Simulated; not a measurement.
# Si2Te3I: what a guessed cell relaxes into

Where does this trial cell of Si2Te3I go when cell and atoms are let free?

Method: DFT PBE, scalar-relativistic, plane waves, PAW.

### Step 1. The structure to begin with

Symmetry: P6/mmm, No. 191, hexagonal system. Conventional cell: a = 7.007 Å, b = 7.007 Å, c = 4.010 Å, α = 90.00°, β = 90.00°, γ = 120.00°. Si (site symmetry -6m2) is surrounded by 6 Te at 2.85 Å. Te (site symmetry mmm) is surrounded by 4 Si at 2.85 Å. Around I (site symmetry 6/mmm) lie 2 I at 4.01 Å and 12 Te at 4.04 Å and 6 Si at 4.05 Å.

Coordinates:

```xyz
6
Lattice="7.0068 0.0000 0.0000 -3.5034 6.0680 0.0000 0.0000 0.0000 4.0096" Properties=species:S:1:pos:R:3 pbc="T T T"
Si    0.0000    4.0454    0.0000
Si    3.5034    2.0227    0.0000
Te    3.5034    0.0000    2.0048
Te    1.7517    3.0340    2.0048
Te   -1.7517    3.0340    2.0048
I     0.0000    0.0000    0.0000
```

A structure generator made this guess: species swapped into a database cell of SmB2Rh3 (P6/mmm, No. 191), with I on the Sm sites, Si on the B sites and Te on the Rh sites. The dimensions are guesses.

### Step 2. The guess as it stands, on a coarse mesh

input.yaml reads:

```yaml
crystal:
  lattice:
    - [7.00677788, 0.0, 0.0]
    - [-3.50338894, 6.06804764, 0.0]
    - [0.0, 0.0, 4.00958446]
  atoms:
    - { symbol: Si, position: [0.33333333, 0.66666667, 0.0] }
    - { symbol: Si, position: [0.66666667, 0.33333333, 0.0] }
    - { symbol: Te, position: [0.5, 0.0, 0.5] }
    - { symbol: Te, position: [0.5, 0.5, 0.5] }
    - { symbol: Te, position: [0.0, 0.5, 0.5] }
    - { symbol: I, position: [0.0, 0.0, 0.0] }
basis:
  ecutwfc: 420
kpoints:
  mp_grid: { grid: [3, 3, 4] }
hamiltonian:
  xc: pbe
scf:
  occupations: { method: gaussian, width: 0.1 }
  lower_state_search: "off"
output:
  forces: true
  stress: true
  eigenvalues: true
```

On the command line:

```console
dft run input.yaml --threads 1 --pin off --max-ram 2048MiB --backend cpu --events-out ev --progress --plain --runs-dir out
```

The log of the run, shortened:

```text
Warning: RAYON_NUM_THREADS=1 ignored (pool sized by the plan → 1); use --threads N
[...]
Pseudopotentials: kind: paw
Pseudopotential: Si, paw, valence charge 4, recommended cutoff 420 eV (normal), Si.paw
Pseudopotential: Te, paw, valence charge 16, recommended cutoff 420 eV (normal), Te.paw
Pseudopotential: I, paw, valence charge 17, recommended cutoff 420 eV (normal), I.paw
Functional definition: PBE
[...]
Crystal: 6 atoms, lattice volume = 170.477 Å³
Basis set: ecut = 420 eV, 3355 PW (Γ), exchange–correlation on 96×96×54 points (8 copies of the dense FFT grid, shifted against one another)
Bands: 44, of which v1, the nominal top of the filled ones, is band 37 counted from 1 (36 counted from 0)
Symmetry: 24 space group operations
[...]
SCF converged after 8 iterations
Free energy (F): -29722.232495 eV
[...]
E sigma→0 (E₀):  -29722.218770 eV
Entropy (-TS):   -0.027450 eV (-4.575 meV/atom)
Fermi energy:    8.110975 eV
[...]
--- Forces (eV/Å), atoms counted from 1 ---
  atom   1  Si    -0.00000000     0.00000000     0.00000000
  atom   2  Si     0.00000000    -0.00000000    -0.00000000
  atom   3  Te     0.00000000     0.00000000     0.00000000
  atom   4  Te     0.00000000     0.00000000     0.00000000
  atom   5  Te     0.00000000    -0.00000000     0.00000000
  atom   6  I     -0.00000000     0.00000000     0.00000000
[...]
--- Stress (GPa, compression-positive) ---
        0.249582      -0.000000       0.000000
       -0.000000       0.249582       0.000000
        0.000000       0.000000      -0.744326
  P = ⅓ Tr σ = -0.0817 GPa (-0.817 kbar)
--- Band table (eV; the first three rows and the last of 9) ---
[...]
```

Wall time 5.1 s (1 thread of Arm Neoverse V1, shared host); peak memory 0.41 GiB.

Read-out: pressure -0.1 GPa, largest force 0.00 eV/Å, gap on this mesh none (metal). The relaxation goes to the converged mesh at once.

### Step 3. Relaxation on the finer mesh

Edit input.yaml of step 2 so:

```diff
@@ -15,3 +15,3 @@
 kpoints:
-  mp_grid: { grid: [3, 3, 4] }
+  mp_grid: { grid: [6, 6, 10] }
 hamiltonian:
@@ -20,3 +20,2 @@
   occupations: { method: gaussian, width: 0.1 }
-  lower_state_search: "off"
 output:
@@ -25 +24,6 @@
   eigenvalues: true
+relax:
+  adjacent_minimum: "off"
+  f_tol: 0.01
+  max_steps: 80
+  cell: { stress_tol: 0.05 }
```

On the command line:

```console
dft run input.yaml --threads 1 --pin off --max-ram 2048MiB --backend cpu --events-out ev --progress --plain --runs-dir out
```

The log of the run:

```text
Warning: RAYON_NUM_THREADS=1 ignored (pool sized by the plan → 1); use --threads N
Engine: dft, aarch64-unknown-linux-gnu
[... 5 set-up lines as earlier in the session ...]
  parameter kappa = 0.804
  parameter beta = 0.06672455060314922
  exchange = pbe_x(kappa = kappa, mu = beta*pi^2/3)
  correlation = pbe_c(beta = beta)
Crystal: 6 atoms, lattice volume = 170.477 Å³
Basis set: ecut = 420 eV, 3355 PW (Γ), exchange–correlation on 96×96×54 points (8 copies of the dense FFT grid, shifted against one another)
Bands: 44, of which v1, the nominal top of the filled ones, is band 37 counted from 1 (36 counted from 0)
[... 1 set-up line as earlier in the session ...]
Space group: P6/mmm (ITA 191), of the structure as read, at distance tolerance 5.5e-5 Å
k-points: 42 of 360
Non-local potential: Si, projectors of the file, l = 0: 2, l = 1: 2, l = 2: 2
Non-local potential: Te, projectors of the file, l = 0: 2, l = 1: 2, l = 2: 2, l = 3: 2
Non-local potential: I, projectors of the file, l = 0: 2, l = 1: 2, l = 2: 2, l = 3: 2
PAW form: soft (Blöchl's): semilocal exchange-correlation on the pseudo side does not see the compensation charge
PAW one-centre angular grid: Si, 110 points (default); XC on 64 Gauss nodes
PAW one-centre angular grid: Te, 590 points (default); XC on 64 Gauss nodes
PAW one-centre angular grid: I, 590 points (default); XC on 64 Gauss nodes
Initial density: superposition of atomic densities (neutral atoms: chi_scale 0, normalization atom), corrected by the library's trained network
Initial wavefunctions: pseudopotential atomic-orbital guess
Functional: x = pbe(κ = 0.804, μ = 0.2195149727645171), c = pbe(β = 0.06672455060314922)
SCF iter   1: F=—  HF=-29722.034984 eV  |F-HF|=—  |Δ(HF+E_count)|=         —  Δρ=4.38e-3  dr2=1.06e-1  ethr=1.77e-3  ⟨swp⟩=9.2  Hψ=8138  notcnv=0  defer=1
preconditioner: auto → Kerker (q_TF=auto, 2.369 Å⁻¹)  [metal: Δε(μ)=0.007 eV  Ē_g=7.807 eV  σ=0.100 eV  W_gap=0.04  n_scr=32 (ndim 8)  ℏωp=16.3 eV  f_vac=0.000  D(μ)=7.27/eV (n_scr^D=68)]
SCF iter   2: F=—  HF=-29722.024881 eV  |F-HF|=—  |Δ(HF+E_count)|=   1.01e-2  Δρ=2.29e-3  dr2=3.02e-2  ethr=1.45e-4  ⟨swp⟩=1.0  Hψ=2187  notcnv=0  defer=1
SCF iter   3: F=—  HF=-29722.020604 eV  |F-HF|=—  |Δ(HF+E_count)|=   4.28e-3  Δρ=6.34e-4  dr2=1.35e-3  ethr=4.13e-5  ⟨swp⟩=1.5  Hψ=2000  notcnv=0  defer=1
SCF iter   4: F=—  HF=-29722.020536 eV  |F-HF|=—  |Δ(HF+E_count)|=   6.74e-5  Δρ=2.71e-4  dr2=2.57e-4  ethr=1.84e-6  ⟨swp⟩=2.0  Hψ=3295  notcnv=0  defer=1
SCF iter   5: F=—  HF=-29722.020526 eV  |F-HF|=—  |Δ(HF+E_count)|=   1.07e-5  Δρ=1.30e-4  dr2=5.06e-5  ethr=3.52e-7  ⟨swp⟩=2.0  Hψ=2394  notcnv=0  defer=1
SCF iter   6: F=—  HF=-29722.020572 eV  |F-HF|=—  |Δ(HF+E_count)|=   4.61e-5  Δρ=6.79e-5  dr2=7.49e-6  ethr=6.93e-8  ⟨swp⟩=2.0  Hψ=3317  notcnv=0  defer=1
SCF iter   7: F=—  HF=-29722.020571 eV  |F-HF|=—  |Δ(HF+E_count)|=   8.38e-7  Δρ=1.14e-5  dr2=2.27e-7  ethr=1.03e-8  ⟨swp⟩=2.0  Hψ=3247  notcnv=0  defer=1
SCF iter   8: F=-29722.020571 eV  HF=-29722.020571 eV  |F-HF|=1.14e-8  |Δ(HF+E_count)|=   5.90e-8  Δρ=2.72e-6  dr2=1.46e-8  ethr=1.37e-10  ⟨swp⟩=10.9  Hψ=8396  notcnv=0
SCF 1 converged in 8 iterations: F = -29722.020571 eV  dr2 = 1.46e-8
relax step   1: F+E_penalty+E_count = -29722.02057091 eV  Δ(F+E_penalty+E_count) = +0.000e0 eV  max|allowed force component| = 3.624e-17 eV/Å  Δτ_max = 0.0000 Å  P = +0.229 GPa  Ω = 170.477 Å³  (8 SCF iters, dr2 threshold 1.00e-7 eV, accepted)
Crystal: 6 atoms, lattice volume = 171.866 Å³
Basis set: ecut = 420 eV, 3403 PW (Γ), exchange–correlation on 96×96×54 points (8 copies of the dense FFT grid, shifted against one another)
Initial density: handed on by an earlier stage of this run
Initial wavefunctions: those handed on with the density
iter 1 solved again at ethr=4.48e-4 eV; its pass at ethr=3.10e-3 eV (dr2=3.27e-1 eV) is discarded
SCF iter   1: F=—  HF=-29722.189315 eV  |F-HF|=—  |Δ(HF+E_count)|=         —  Δρ=7.63e-3  dr2=3.21e-1  ethr=4.48e-4  ⟨swp⟩=1.1  Hψ=9076  notcnv=0
preconditioner: auto → Kerker (q_TF=auto, 2.365 Å⁻¹)  [metal: Δε(μ)=0.028 eV  Ē_g=7.816 eV  σ=0.100 eV  W_gap=0.16  n_scr=32 (ndim 8)  ℏωp=16.3 eV  f_vac=0.000  D(μ)=6.10/eV (n_scr^D=44)]
SCF iter   2: F=—  HF=-29722.162786 eV  |F-HF|=—  |Δ(HF+E_count)|=   2.65e-2  Δρ=2.98e-3  dr2=6.09e-2  ethr=4.40e-4  ⟨swp⟩=1.0  Hψ=1848  notcnv=0
SCF iter   3: F=—  HF=-29722.157153 eV  |F-HF|=—  |Δ(HF+E_count)|=   5.63e-3  Δρ=6.76e-4  dr2=2.46e-3  ethr=8.34e-5  ⟨swp⟩=1.1  Hψ=1853  notcnv=0
SCF iter   4: F=—  HF=-29722.157127 eV  |F-HF|=—  |Δ(HF+E_count)|=   2.64e-5  Δρ=1.87e-4  dr2=9.23e-5  ethr=3.37e-6  ⟨swp⟩=2.0  Hψ=2483  notcnv=0
SCF iter   5: F=—  HF=-29722.157160 eV  |F-HF|=—  |Δ(HF+E_count)|=   3.30e-5  Δρ=6.57e-5  dr2=1.29e-5  ethr=1.26e-7  ⟨swp⟩=2.0  Hψ=3198  notcnv=0
SCF iter   6: F=—  HF=-29722.157162 eV  |F-HF|=—  |Δ(HF+E_count)|=   2.30e-6  Δρ=1.89e-5  dr2=2.17e-6  ethr=1.77e-8  ⟨swp⟩=2.0  Hψ=2470  notcnv=0
SCF iter   7: F=-29722.157162 eV  HF=-29722.157162 eV  |F-HF|=2.80e-8  |Δ(HF+E_count)|=   6.19e-8  Δρ=5.41e-6  dr2=1.10e-7  ethr=8.22e-10  ⟨swp⟩=7.5  Hψ=7465  notcnv=0
SCF 2 converged in 7 iterations: F = -29722.157162 eV  dr2 = 1.10e-7
relax step   2: F+E_penalty+E_count = -29722.15716210 eV  Δ(F+E_penalty+E_count) = -1.366e-1 eV  max|allowed force component| = 6.939e-18 eV/Å  Δτ_max = 0.0000 Å  P = -0.026 GPa  Ω = 171.866 Å³  energy of the carried Pulay correction = -1.724e-4 eV  (7 SCF iters, dr2 threshold 6.00e-7 eV, accepted)
Crystal: 6 atoms, lattice volume = 171.764 Å³
Basis set: ecut = 420 eV, 3385 PW (Γ), exchange–correlation on 96×96×54 points (8 copies of the dense FFT grid, shifted against one another)
iter 1 solved again at ethr=4.38e-4 eV; its pass at ethr=3.10e-3 eV (dr2=3.19e-1 eV) is discarded
SCF iter   1: F=—  HF=-29722.306630 eV  |F-HF|=—  |Δ(HF+E_count)|=         —  Δρ=7.42e-3  dr2=3.12e-1  ethr=4.38e-4  ⟨swp⟩=1.1  Hψ=9200  notcnv=0
preconditioner: auto → Kerker (q_TF=auto, 2.366 Å⁻¹)  [metal: Δε(μ)=0.024 eV  Ē_g=7.908 eV  σ=0.100 eV  W_gap=0.13  n_scr=32 (ndim 8)  ℏωp=16.3 eV  f_vac=0.000  D(μ)=5.41/eV (n_scr^D=32)]
SCF iter   2: F=—  HF=-29722.264239 eV  |F-HF|=—  |Δ(HF+E_count)|=   4.24e-2  Δρ=2.89e-3  dr2=4.01e-2  ethr=4.27e-4  ⟨swp⟩=1.1  Hψ=1852  notcnv=0
SCF iter   3: F=—  HF=-29722.260549 eV  |F-HF|=—  |Δ(HF+E_count)|=   3.69e-3  Δρ=2.00e-3  dr2=1.97e-2  ethr=5.49e-5  ⟨swp⟩=2.0  Hψ=2340  notcnv=0
SCF iter   4: F=—  HF=-29722.259652 eV  |F-HF|=—  |Δ(HF+E_count)|=   8.97e-4  Δρ=6.56e-4  dr2=2.42e-3  ethr=2.70e-5  ⟨swp⟩=1.0  Hψ=1915  notcnv=0
SCF iter   5: F=—  HF=-29722.259562 eV  |F-HF|=—  |Δ(HF+E_count)|=   9.00e-5  Δρ=5.71e-4  dr2=2.08e-3  ethr=3.31e-6  ⟨swp⟩=1.1  Hψ=1873  notcnv=0
SCF iter   6: F=—  HF=-29722.259355 eV  |F-HF|=—  |Δ(HF+E_count)|=   2.07e-4  Δρ=2.23e-4  dr2=3.20e-4  ethr=2.84e-6  ⟨swp⟩=1.0  Hψ=1806  notcnv=0
SCF iter   7: F=—  HF=-29722.259360 eV  |F-HF|=—  |Δ(HF+E_count)|=   5.42e-6  Δρ=4.90e-5  dr2=1.45e-5  ethr=4.39e-7  ⟨swp⟩=1.5  Hψ=1867  notcnv=0
SCF iter   8: F=—  HF=-29722.259361 eV  |F-HF|=—  |Δ(HF+E_count)|=   7.41e-8  Δρ=2.85e-5  dr2=4.96e-6  ethr=1.98e-8  ⟨swp⟩=2.0  Hψ=2415  notcnv=0
SCF iter   9: F=-29722.259360 eV  HF=-29722.259360 eV  |F-HF|=6.23e-8  |Δ(HF+E_count)|=   3.19e-7  Δρ=4.73e-6  dr2=1.03e-7  ethr=8.22e-10  ⟨swp⟩=6.5  Hψ=7210  notcnv=0
SCF 3 converged in 9 iterations: F = -29722.259360 eV  dr2 = 1.03e-7
relax step   3: F+E_penalty+E_count = -29722.25936012 eV  Δ(F+E_penalty+E_count) = -1.022e-1 eV  max|allowed force component| = 6.014e-17 eV/Å  Δτ_max = 0.0000 Å  P = +0.272 GPa  Ω = 171.764 Å³  energy of the carried Pulay correction = -1.280e-4 eV  (9 SCF iters, dr2 threshold 6.00e-7 eV, accepted)
[... 12 lines left out ...]
relax step   4: F+E_penalty+E_count = -29722.32473468 eV  Δ(F+E_penalty+E_count) = -6.537e-2 eV  max|allowed force component| = 3.161e-17 eV/Å  Δτ_max = 0.0000 Å  P = +0.120 GPa  Ω = 173.924 Å³  energy of the carried Pulay correction = -4.079e-4 eV  (7 SCF iters, dr2 threshold 6.00e-7 eV, accepted)
[... 11 lines left out ...]
relax step   5: F+E_penalty+E_count = -29722.30972039 eV  Δ(F+E_penalty+E_count) = +1.501e-2 eV  max|allowed force component| = 3.701e-17 eV/Å  Δτ_max = 0.0000 Å  P = +0.179 GPa  Ω = 175.099 Å³  energy of the carried Pulay correction = -5.578e-4 eV  (6 SCF iters, dr2 threshold 2.18e-7 eV, rejected (line search))
[... 14 lines left out ...]
relax step   6: F+E_penalty+E_count = -29722.32696620 eV  Δ(F+E_penalty+E_count) = -2.232e-3 eV  max|allowed force component| = 3.354e-17 eV/Å  Δτ_max = 0.0000 Å  P = -0.093 GPa  Ω = 175.041 Å³  energy of the carried Pulay correction = -5.625e-4 eV  (9 SCF iters, accepted)
[... 9 lines left out ...]
relax step   7: F+E_penalty+E_count = -29722.32747380 eV  Δ(F+E_penalty+E_count) = -5.076e-4 eV  max|allowed force component| = 4.626e-18 eV/Å  Δτ_max = 0.0000 Å  P = -0.017 GPa  Ω = 174.912 Å³  energy of the carried Pulay correction = -5.418e-4 eV  (5 SCF iters, dr2 threshold 1.95e-7 eV, accepted)
Basis set: ecut = 420 eV, 3383 PW (Γ), exchange–correlation on 108×108×48 points (8 copies of the dense FFT grid, shifted against one another)
Initial wavefunctions: pseudopotential atomic-orbital guess (no wavefunctions were taken with the density)
iter 1 solved again at ethr=3.37e-7 eV; its pass at ethr=3.10e-3 eV (dr2=2.46e-4 eV) is discarded
SCF iter   1: F=—  HF=-29722.316695 eV  |F-HF|=—  |Δ(HF+E_count)|=         —  Δρ=7.36e-4  dr2=2.42e-5  ethr=3.37e-7  ⟨swp⟩=3.2  Hψ=13078  notcnv=0
preconditioner: auto → Kerker (q_TF=auto, 2.359 Å⁻¹)  [metal: Δε(μ)=0.018 eV  Ē_g=7.923 eV  σ=0.100 eV  W_gap=0.10  n_scr=32 (ndim 8)  ℏωp=16.1 eV  f_vac=0.000  D(μ)=4.72/eV (n_scr^D=32)]
SCF iter   2: F=—  HF=-29722.325983 eV  |F-HF|=—  |Δ(HF+E_count)|=   9.29e-3  Δρ=3.73e-4  dr2=5.69e-6  ethr=3.31e-8  ⟨swp⟩=2.0  Hψ=2546  notcnv=0
SCF iter   3: F=—  HF=-29722.329308 eV  |F-HF|=—  |Δ(HF+E_count)|=   3.33e-3  Δρ=1.69e-5  dr2=8.05e-8  ethr=7.80e-9  ⟨swp⟩=2.0  Hψ=2564  notcnv=0
SCF iter   4: F=—  HF=-29722.329314 eV  |F-HF|=—  |Δ(HF+E_count)|=   6.29e-6  Δρ=3.16e-6  dr2=2.72e-8  ethr=1.10e-10  ⟨swp⟩=2.0  Hψ=3384  notcnv=0
SCF iter   5: F=—  HF=-29722.329314 eV  |F-HF|=—  |Δ(HF+E_count)|=   5.35e-8  Δρ=1.26e-6  dr2=6.04e-9  ethr=3.72e-11  ⟨swp⟩=2.0  Hψ=2492  notcnv=0
SCF iter   6: F=—  HF=-29722.329314 eV  |F-HF|=—  |Δ(HF+E_count)|=   2.67e-9  Δρ=4.45e-7  dr2=6.76e-10  ethr=8.27e-12  ⟨swp⟩=2.0  Hψ=2533  notcnv=0
SCF iter   7: F=-29722.329314 eV  HF=-29722.329314 eV  |F-HF|=0.00e0  |Δ(HF+E_count)|=  3.06e-10  Δρ=1.14e-7  dr2=4.18e-11  ethr=1.00e-12  ⟨swp⟩=4.1  Hψ=7923  notcnv=0
SCF 8 converged in 7 iterations: F = -29722.329314 eV  dr2 = 4.18e-11
relax step   8: F+E_penalty+E_count = -29722.32931410 eV  Δ(F+E_penalty+E_count) = -1.840e-3 eV  max|allowed force component| = 9.252e-18 eV/Å  Δτ_max = 0.0000 Å  P = -0.006 GPa  Ω = 174.912 Å³  stress off target by 2.02e-2 GPa  SCF on the basis re-selected at this cell (its energy is not comparable with the rows above)  (7 SCF iters)
basis re-selected at this cell: Δ(F+E_penalty+E_count) = -1.840e-3 eV, ΔP = +0.011 GPa vs the last step (what re-selecting the basis moved, of the pressure what is left beyond the Pulay correction that the steps carried, after the strain that the cell walked since its last selection, with what the two solves' SCF thresholds leave and, on support functions, any second-order correction that the steps lacked; it is no measure of the basis error at this ecutwfc). The dense FFT grid was sized anew with the basis: this SCF ran on 54×54×24 points, the steps before it on 48×48×27, so part of this shift can come from that change (see relax.cell in the input reference). This SCF's stress stands 2.02e-2 GPa from its target on what of the cell is left free (relax.cell.stress_tol is 5.00e-2 GPa) and its largest allowed force component is 9.25e-18 eV/Å (relax.f_tol is 1.00e-2 eV/Å): within both
SCF converged after 7 iterations
Free energy (F): -29722.329314 eV
Harris-Foulkes:  -29722.329314 eV  (|F-HF|=0.00e0)
Internal energy: -29722.305751 eV  (E = F + TS)
E sigma→0 (E₀):  -29722.317532 eV
Entropy (-TS):   -0.023563 eV (-3.927 meV/atom)
Fermi energy:    7.684986 eV
--- Per-component energies (eV) ---
  E_band       = -1150.943986
  E_kinetic    = 805.584703
  E_local      = -5895.905813  (includes V_loc(G=0)·N_el)
  E_nonlocal   = -971.538835
  E_hartree    = 3500.031710
  E_xc         = -609.195470
  E_vxc        = -531.546587  (∫ρ·V_xc dr)
  E_paw        = -19825.892317  (= ΣΔE_a)
  E_vpaw       = -1557.600514  (= ΣTr[D̂ρ^β])
  E_aug_tail   = -0.000539  (compensation charges beyond the density's cutoff)
  E_ewald      = -6725.389188
  E_smearing   = -0.023563  (= −TS)
  E_closure    = -0.000000  (closes the sum)
  Σ components = -29722.329314   (vs F -29722.329314, Δ=0.00e0)
--- Forces (eV/Å), atoms counted from 1 ---
  atom   1  Si    -0.00000000     0.00000000     0.00000000
  atom   2  Si    -0.00000000    -0.00000000    -0.00000000
  atom   3  Te     0.00000000    -0.00000000     0.00000000
  atom   4  Te     0.00000000     0.00000000     0.00000000
  atom   5  Te     0.00000000     0.00000000     0.00000000
  atom   6  I      0.00000000     0.00000000     0.00000000
  max |Σ_I F_I| component: 6.94e-18 eV/Å
--- Stress (GPa, compression-positive) ---
       -0.018794      -0.000000      -0.000000
       -0.000000      -0.018794       0.000000
       -0.000000       0.000000       0.020245
  P = ⅓ Tr σ = -0.0058 GPa (-0.058 kbar)
--- Band table (eV; the first three rows and the last of 42) ---
  k-point 0: bands = ["-36.7326", "-36.6644", "-36.6644", "-36.4661", "-36.4661", "-29.1926", "-29.1856", "-29.1856", "-29.1818", "-29.1789", "-29.1789", "-29.0512", "-29.0512", "-29.0431", "-29.0289", "-29.0289", "-29.0280", "-29.0024", "-29.0000", "-29.0000", "-5.5239", "-4.1400", "-3.6312", "-3.6312", "-1.7362", "3.0438", "3.0438", "3.9578", "5.5109", "5.5109", "5.9411", "7.5088", "7.7211", "7.7211", "8.2257", "8.2257", "8.3883", "9.0301", "9.3044", "9.3044", "9.8943", "10.8348", "12.8204", "12.8204"]
  k-point 1: bands = ["-36.7319", "-36.6645", "-36.6645", "-36.4661", "-36.4661", "-29.1914", "-29.1844", "-29.1844", "-29.1824", "-29.1794", "-29.1794", "-29.0512", "-29.0512", "-29.0430", "-29.0293", "-29.0293", "-29.0284", "-29.0018", "-28.9995", "-28.9995", "-5.4209", "-4.0830", "-3.5434", "-3.5434", "-1.6167", "3.1561", "3.1561", "3.3799", "5.6087", "5.6087", "6.0216", "7.0993", "7.0993", "7.4370", "7.5818", "7.7360", "7.7360", "7.8369", "9.9412", "9.9412", "11.5370", "11.6254", "12.5986", "12.5986"]
  k-point 2: bands = ["-36.7301", "-36.6649", "-36.6649", "-36.4661", "-36.4661", "-29.1883", "-29.1839", "-29.1812", "-29.1812", "-29.1807", "-29.1807", "-29.0511", "-29.0511", "-29.0430", "-29.0304", "-29.0304", "-29.0294", "-29.0002", "-28.9980", "-28.9980", "-5.1185", "-3.9268", "-3.2920", "-3.2920", "-1.2592", "2.1190", "3.4887", "3.4887", "5.4953", "5.4953", "5.6178", "5.8917", "5.8917", "6.3137", "6.7085", "7.7357", "7.7357", "7.7849", "10.5501", "10.5501", "11.0109", "11.0109", "12.2619", "13.2725"]
  k-point 41: bands = ["-36.7252", "-36.6660", "-36.6660", "-36.4660", "-36.4660", "-29.1860", "-29.1860", "-29.1842", "-29.1768", "-29.1768", "-29.1731", "-29.0509", "-29.0468", "-29.0468", "-29.0332", "-29.0327", "-29.0327", "-28.9948", "-28.9948", "-28.9938", "-3.5262", "-3.2069", "-3.2069", "-2.3976", "-0.2354", "-0.2354", "2.6138", "3.3391", "3.3391", "4.2655", "4.7345", "4.7345", "6.4571", "6.7678", "6.8387", "6.8387", "7.1477", "7.1477", "7.7451", "10.4558", "10.5440", "10.5440", "11.8575", "11.8575"]
--- Relaxed structure (7 steps of the walk, 6 accepted, 1 SCFs on fresh bases) ---
  F+E_penalty+E_count = -29722.32931410 eV   max|allowed force component| = 9.252e-18 eV/Å   (the final SCF, on the basis selected at the relaxed cell)
  cell:  # Å, volume = 174.9121 Å³
    - [7.533916726312887, -1.6224774794671335e-33, 4.837117722904793e-18]
    - [-3.7669583631564434, 6.524563274983454, -2.418558861452397e-18]
    - [2.768010116706059e-18, -1.2369472208732776e-49, 3.5583404661754843]
  atoms:
    - { symbol: Si, position: [0.33333333333333326, 0.6666666666666665, 1.8592522036105389e-34] }
    - { symbol: Si, position: [0.6666666666666666, 0.33333333333333326, -2.8888949165808538e-34] }
    - { symbol: Te, position: [0.5, 1.0182888473235114e-34, 0.49999999999999994] }
    - { symbol: Te, position: [0.5, 0.49999999999999994, 0.49999999999999994] }
    - { symbol: Te, position: [-2.7939278874986596e-17, 0.49999999999999994, 0.49999999999999994] }
    - { symbol: I, position: [-7.405248632688057e-35, -7.537982376290926e-35, -2.168163275639775e-36] }
```

Wall time 3.1 min (1 thread of Arm Neoverse V1, shared host); peak memory 0.56 GiB.

The steps of the relaxation:

```
step  E - E(step 1) (eV/cell)  largest force component (eV/Å)  pressure (GPa)  volume (Å³)
   1                   0.0000                          0.0000            0.23       170.48
   2                  -0.1366                          0.0000           -0.03       171.87
   3                  -0.2388                          0.0000            0.27       171.76
   4                  -0.3042                          0.0000            0.12       173.92
   5                  -0.2891                          0.0000            0.18       175.10
   6                  -0.3064                          0.0000           -0.09       175.04
   7                  -0.3069                          0.0000           -0.02       174.91
   8                  -0.3087                          0.0000           -0.01       174.91
```

Step 1 is the start. Step 8 repeats the geometry before it on a plane-wave basis chosen anew for that cell, so its energy need not be comparable with the rows above. Step 5 was tried and not accepted.

|  | before | after | change |
| --- | --- | --- | --- |
| a (Å) | 7.007 | 7.534 | +7.5 % |
| b (Å) | 7.007 | 7.534 | +7.5 % |
| c (Å) | 4.010 | 3.558 | -11.3 % |
| volume (Å³/atom) | 28.41 | 29.15 | +2.6 % |
| shortest distance (Å) | 2.848 | 2.810 | -1.3 % |
| space group (0.01 Å) | P6/mmm | P6/mmm | same |

Forces and stress were held to the start's 24 operations: a distortion of lower symmetry was not tested.

[end of part 1 of 2]
